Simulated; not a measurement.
# CdCO3: response at fixed volumes, part 4 of 4

The task, for CdCO3: find the volume at zero pressure and see how it responds at chosen volumes.

DFT PBEsol, scalar-relativistic, plane waves, PAW. Earlier steps stand in the parts before. The cell was made up by rule, so the compound may not exist in this form.

## 12. Elastic constants at 0.978 V0

The input, input.yaml:

```yaml
crystal:
  lattice:
    - [3.4516, 0.0, 0.0]
    - [0.0, 3.4516, 0.0]
    - [0.0, 0.0, 3.4516]
  atoms:
    - { symbol: Cd, position: [0.0, 0.0, 0.0] }
    - { symbol: C, position: [0.5, 0.5, 0.5] }
    - { symbol: O, position: [0.5, 0.5, 0.0] }
    - { symbol: O, position: [0.5, 0.0, 0.5] }
    - { symbol: O, position: [0.0, 0.5, 0.5] }
basis:
  ecutwfc: 420
kpoints:
  mp_grid: { grid: [10, 10, 10] }
hamiltonian:
  xc: pbesol
scf:
  occupations: { method: fermi_dirac, width: 0.15 }
output:
  forces: true
  stress: true
  eigenvalues: true
elastic:
  mode: relaxed_ion
  amplitude: 0.005
  stencil: two_point
```

Started as:

```
$ dft run input.yaml --threads 1 --pin off --max-ram 2560MiB --backend cpu --events-out ev --progress --plain --runs-dir out
```

Standard output (excerpt; [...] marks lines left out):

```text
Warning: RAYON_NUM_THREADS=1 ignored (pool sized by the plan → 1); use --threads N
band count auto-derived: 27 (N_el = 42.0; filled up to band 21; 26 by the electrons, moments and atoms)
[...]
Pseudopotentials: kind: paw
Pseudopotential: Cd, paw, valence charge 20, recommended cutoff 420 eV (normal), Cd.paw
Pseudopotential: C, paw, valence charge 4, recommended cutoff 420 eV (normal), C.paw
[...]
     5.000e-3      -4.1970      -10103.7142360       8   58329    840   relax 0 steps, max|allowed force component| 3.23e-30 eV/Å
  strain η (Voigt 23):  stress-route row diagonal C_44 = 158.44 GPa, energy-path curvature d²(F+E_count+ΔE)/dδ²/Ω₀ = 161.41 GPa
         δ    σ_23 (GPa)             F (eV)   n_scf  n_hpsi   n_pw
    -5.000e-3      -0.7922      -10103.7077485       9   94678    840   relax 0 steps, max|allowed force component| 6.94e-30 eV/Å
     5.000e-3       0.7922      -10103.7077485       8   82264    840   relax 0 steps, max|allowed force component| 2.45e-30 eV/Å
```

Wall time 76 s (1 thread of Intel Xeon at 2.50GHz (Skylake/Cascade Lake), shared host); peak memory 0.48 GiB.

The cell stands under 5.1 GPa, so these are stress–strain coefficients at that pressure.

## 13. Optical spectrum at 0.978 V0

Edit input.yaml of step 12 so:

```diff
@@ -19,9 +19,5 @@
   occupations: { method: fermi_dirac, width: 0.15 }
+  n_extra_bands: 20
 output:
-  forces: true
-  stress: true
   eigenvalues: true
-elastic:
-  mode: relaxed_ion
-  amplitude: 0.005
-  stencil: two_point
+  optics: { e_range: [0, 14], sigma: 0.1, nscf_kmesh: { grid: [16, 16, 16] } }
```

Started as:

```
$ dft run input.yaml --threads 1 --pin off --max-ram 2560MiB --backend cpu --events-out ev --progress --plain --runs-dir out
```

Standard output:

```text
Warning: RAYON_NUM_THREADS=1 ignored (pool sized by the plan → 1); use --threads N
scf.n_extra_bands = 20 over 21 filled bands (N_el = 42.0): the run solves 41 bands
[... 8 set-up lines as earlier in the session ...]
Crystal: 5 atoms, lattice volume = 41.121 Å³
Basis set: ecut = 420 eV, 799 PW (Γ)
Bands: 41, of which v1, the nominal top of the filled ones, is band 21 counted from 1 (20 counted from 0)
[... 1 set-up line as earlier in the session ...]
Space group: Pm-3m (ITA 221), of the structure as read, at distance tolerance 3.5e-5 Å
k-points: 56 of 1000
[... 13 set-up lines as earlier in the session ...]
SCF iter   1: F=—  HF=-10103.749869 eV  |F-HF|=—  |Δ(HF+E_count)|=         —  Δρ=2.02e-2  dr2=1.32e-1  ethr=1.77e-3  ⟨swp⟩=4.9  Hψ=8886  notcnv=0  defer=315
preconditioner: auto → Kerker (q_TF=auto, 2.738 Å⁻¹)  [metal: Δε(μ)=0.008 eV  Ē_g=24.752 eV  σ=0.150 eV  W_gap=0.01  n_scr=18 (ndim 8)  ℏωp=33.8 eV  f_vac=0.000  D(μ)=2.05/eV (n_scr^D=18)]
SCF iter   2: F=—  HF=-10103.722622 eV  |F-HF|=—  |Δ(HF+E_count)|=   2.72e-2  Δρ=1.06e-2  dr2=4.46e-2  ethr=3.14e-4  ⟨swp⟩=1.0  Hψ=2748  notcnv=0  defer=318
SCF iter   3: F=—  HF=-10103.709078 eV  |F-HF|=—  |Δ(HF+E_count)|=   1.35e-2  Δρ=1.92e-3  dr2=2.30e-3  ethr=1.06e-4  ⟨swp⟩=2.2  Hψ=2188  notcnv=0  defer=318
SCF iter   4: F=—  HF=-10103.708296 eV  |F-HF|=—  |Δ(HF+E_count)|=   7.82e-4  Δρ=3.84e-4  dr2=6.72e-5  ethr=5.47e-6  ⟨swp⟩=2.3  Hψ=2520  notcnv=0  defer=322
SCF iter   5: F=—  HF=-10103.708289 eV  |F-HF|=—  |Δ(HF+E_count)|=   6.92e-6  Δρ=1.61e-4  dr2=5.69e-6  ethr=1.60e-7  ⟨swp⟩=1.9  Hψ=2773  notcnv=0  defer=464
SCF iter   6: F=—  HF=-10103.708294 eV  |F-HF|=—  |Δ(HF+E_count)|=   5.60e-6  Δρ=3.18e-5  dr2=3.31e-7  ethr=1.36e-8  ⟨swp⟩=2.1  Hψ=2427  notcnv=0  defer=475
SCF iter   7: F=—  HF=-10103.708282 eV  |F-HF|=—  |Δ(HF+E_count)|=   1.25e-5  Δρ=5.68e-6  dr2=5.41e-9  ethr=7.87e-10  ⟨swp⟩=2.2  Hψ=2391  notcnv=0  defer=475
SCF iter   8: F=—  HF=-10103.708282 eV  |F-HF|=—  |Δ(HF+E_count)|=   4.71e-9  Δρ=4.65e-7  dr2=4.42e-11  ethr=1.29e-11  ⟨swp⟩=2.8  Hψ=2802  notcnv=0  defer=475
SCF iter   9: F=-10103.708282 eV  HF=-10103.708282 eV  |F-HF|=1.82e-12  |Δ(HF+E_count)|=  2.36e-11  Δρ=8.23e-8  dr2=1.39e-12  ethr=1.00e-12  ⟨swp⟩=8.4  Hψ=9389  notcnv=0
SCF 1 converged in 9 iterations: F = -10103.708282 eV  dr2 = 1.39e-12
NSCF: frozen V_eff on 165 k-points
Optics k sum: 0 of 165 k-points
[...]
SCF converged after 9 iterations
Free energy (F): -10103.708282 eV
Harris-Foulkes:  -10103.708282 eV  (|F-HF|=1.82e-12)
Internal energy: -10103.553048 eV  (E = F + TS)
E sigma→0 (E₀):  -10103.630665 eV
Entropy (-TS):   -0.155234 eV (-31.047 meV/atom)
Fermi energy:    12.923428 eV
--- Per-component energies (eV) ---
  E_band       = -275.380284
  E_kinetic    = 1108.544580
  E_local      = -3384.892536  (includes V_loc(G=0)·N_el)
  E_nonlocal   = 211.801834
  E_hartree    = 1500.303528
  E_xc         = -438.939827
  E_vxc        = -557.416648  (∫ρ·V_xc dr)
  E_paw        = -4565.792417  (= ΣΔE_a)
  E_vpaw       = -654.031489  (= ΣTr[D̂ρ^β])
  E_aug_tail   = 0.006901  (compensation charges beyond the density's cutoff)
  E_ewald      = -4535.054034
  E_core_change = 0.468924  (= ΣΔE_core)
  E_smearing   = -0.155234  (= −TS)
  E_closure    = -0.000000  (closes the sum)
  Σ components = -10103.708282   (vs F -10103.708282, Δ=0.00e0)
--- Band table (eV; the first three rows and the last of 56) ---
  k-point 0: bands = ["-87.3050", "-48.4402", "-48.4402", "-48.4402", "-8.7666", "-3.6789", "-3.6789", "4.1746", "4.1746", "4.1746", "6.4414", "6.4414", "6.5955", "6.5955", "6.5955", "8.7230", "11.3578", "11.3578", "11.3578", "11.4264", "11.4264", "11.4264", "15.3773", "22.6629", "22.6629", "22.6629", "27.3558", "27.3558", "28.5006", "28.5006", "28.5006", "29.1895", "29.1895", "29.1895", "39.3036", "41.2842", "41.2842", "41.2842", "41.8217", "41.8217", "41.8217"]
  k-point 1: bands = ["-87.3050", "-48.4407", "-48.4401", "-48.4401", "-8.6927", "-3.8463", "-3.6636", "4.1745", "4.1745", "4.1949", "6.3512", "6.4777", "6.5982", "6.6061", "6.6061", "8.9820", "11.1797", "11.2804", "11.2804", "11.4206", "11.4785", "11.4785", "15.7887", "22.2834", "22.6308", "22.6308", "26.2856", "27.5341", "27.8596", "27.8596", "29.1878", "29.4232", "30.0766", "30.0766", "38.5830", "40.6707", "40.6707", "40.9369", "41.1273", "41.4025", "41.4025"]
  k-point 2: bands = ["-87.3049", "-48.4420", "-48.4400", "-48.4400", "-8.4779", "-4.2953", "-3.6231", "4.1687", "4.1687", "4.2901", "6.1253", "6.5644", "6.6052", "6.6526", "6.6526", "9.3056", "10.9764", "10.9764", "11.0949", "11.5735", "11.7071", "11.7071", "16.7304", "21.2260", "22.5586", "22.5586", "24.7576", "27.1147", "27.1147", "28.0369", "29.1829", "30.5731", "31.5262", "31.5262", "37.5213", "39.7396", "39.7396", "39.8141", "40.0146", "41.5843", "41.5843"]
  k-point 55: bands = ["-87.3045", "-48.4446", "-48.4446", "-48.4446", "-5.4016", "-5.4016", "-5.4016", "-1.5044", "6.8550", "6.8550", "6.8665", "6.8665", "6.8665", "7.0347", "7.0347", "7.0347", "11.3637", "11.3637", "13.0364", "13.0364", "13.0364", "15.5841", "15.5841", "15.5841", "15.9714", "20.0305", "25.9133", "25.9133", "25.9133", "32.5705", "32.5705", "32.5705", "37.4368", "37.5011", "37.5011", "37.5011", "37.7188", "37.7188", "37.7188", "43.3658", "43.3658"]
```

Run time: 2.2 min. Hardware: 1 thread of Intel Xeon at 2.50GHz (Skylake/Cascade Lake), shared host; peak memory 1.3 GiB.

The spectrum is a sum over interband transitions of independent particles, without local fields or excitons. The Drude term is undamped. The solved bands cover transitions up to 12.0 eV in what follows. From optics.tsv, light polarised along x (all directions alike):

| E (eV) | n | κ | reflectivity | α (10⁵ cm⁻¹) |
| --- | --- | --- | --- | --- |
| 0.6 | 0.54 | 9.01 | 0.97 | 5.48 |
| 1.2 | 0.58 | 4.04 | 0.88 | 4.91 |
| 1.8 | 0.87 | 2.01 | 0.54 | 3.67 |
| 2.4 | 1.42 | 1.19 | 0.22 | 2.89 |
| 3.0 | 1.79 | 0.74 | 0.14 | 2.24 |
| 3.6 | 2.37 | 0.56 | 0.19 | 2.05 |
| 4.2 | 3.13 | 0.71 | 0.29 | 3.02 |
| 4.8 | 2.52 | 2.31 | 0.43 | 11.26 |
| 5.4 | 2.11 | 1.33 | 0.26 | 7.27 |
| 6.0 | 1.92 | 2.03 | 0.39 | 12.36 |
| 6.6 | 1.36 | 1.58 | 0.33 | 10.58 |
| 7.2 | 1.41 | 1.38 | 0.27 | 10.09 |
| 7.8 | 1.24 | 1.11 | 0.21 | 8.75 |
| 8.4 | 1.63 | 0.86 | 0.15 | 7.28 |
| 9.0 | 1.50 | 1.41 | 0.27 | 12.88 |
| 9.6 | 1.40 | 1.32 | 0.25 | 12.85 |
| 10.2 | 1.37 | 1.21 | 0.23 | 12.48 |
| 10.8 | 1.19 | 1.10 | 0.21 | 12.02 |
| 11.4 | 1.20 | 0.94 | 0.16 | 10.91 |
| 12.0 | 1.44 | 1.13 | 0.20 | 13.68 |

## 14. Volume by volume

Pressures: 32.5, 5.1 GPa. Modes by rank, without the LO field; the k mesh follows the cell.

|  | 0.884 V0 | 0.978 V0 |
| --- | --- | --- |
| volume (Å³/atom) | 7.43 | 8.22 |
| gap on the mesh (eV) | 0.00 | 0.00 |
| mode 1 (cm⁻¹) | 1070i | 1061i |
| mode 4 (cm⁻¹) | 244 | 171 |
| mode 7 (cm⁻¹) | 271 | 210 |
| mode 10 (cm⁻¹) | 541 | 462 |
| C11 (GPa) | 302 | 190 |
| C12 (GPa) | 346 | 231 |
| C44 (GPa) | 221 | 158 |
| B, Voigt (GPa) | 331 | 217 |

## 15. Summary of results

What follows sums up all 4 parts.

```
                                                    quantity                    value
        reference volume V0, last point of the coarse search  8.41 Å³/atom at 0.1 GPa
                                   pressure, gap at 0.884 V0   32.5 GPa, none (metal)
                              optical modes at Γ at 0.884 V0        1070i to 541 cm⁻¹
                     C11, C12, C44 (relaxed-ion at 0.884 V0)        302, 346, 221 GPa
             highest peak of ε₂ (x) above 0.3 eV at 0.884 V0           13.7 at 5.3 eV
                      reflectivity at 2.2 eV (x) at 0.884 V0                     0.24
                                   pressure, gap at 0.978 V0    5.1 GPa, none (metal)
                              optical modes at Γ at 0.978 V0        1061i to 462 cm⁻¹
                     C11, C12, C44 (relaxed-ion at 0.978 V0)        190, 231, 158 GPa
             highest peak of ε₂ (x) above 0.3 eV at 0.978 V0           13.2 at 4.6 eV
                      reflectivity at 2.2 eV (x) at 0.978 V0                     0.29
step 10, run with eigensolver.kind davidson (against step 9)             0.0 meV/atom
```

**Reading.** 3 of the 12 optical modes at Γ at 0.884 V0 are imaginary, down to 1070i cm⁻¹: the structure is a saddle point and would distort without enlarging its cell. The relaxed-ion tensor at 0.884 V0 has an eigenvalue of -44.0 GPa, so some strain lowers the energy: the cell is mechanically unstable. The structure is unstable at the zone centre at 0.978 V0: 3 of 12 optical modes are imaginary (lowest 1061i cm⁻¹). The relaxed-ion tensor at 0.978 V0 has an eigenvalue of -40.8 GPa, so some strain lowers the energy: the cell is mechanically unstable. From the smallest to the largest volume the highest mode goes from 541 to 462 cm⁻¹ and the lowest from 1070i to 1061i cm⁻¹. The final runs have no spin polarisation, so no magnetic state was tried and one may lie lower. In a metal such response values depend on mesh and smearing, which were not converged here.
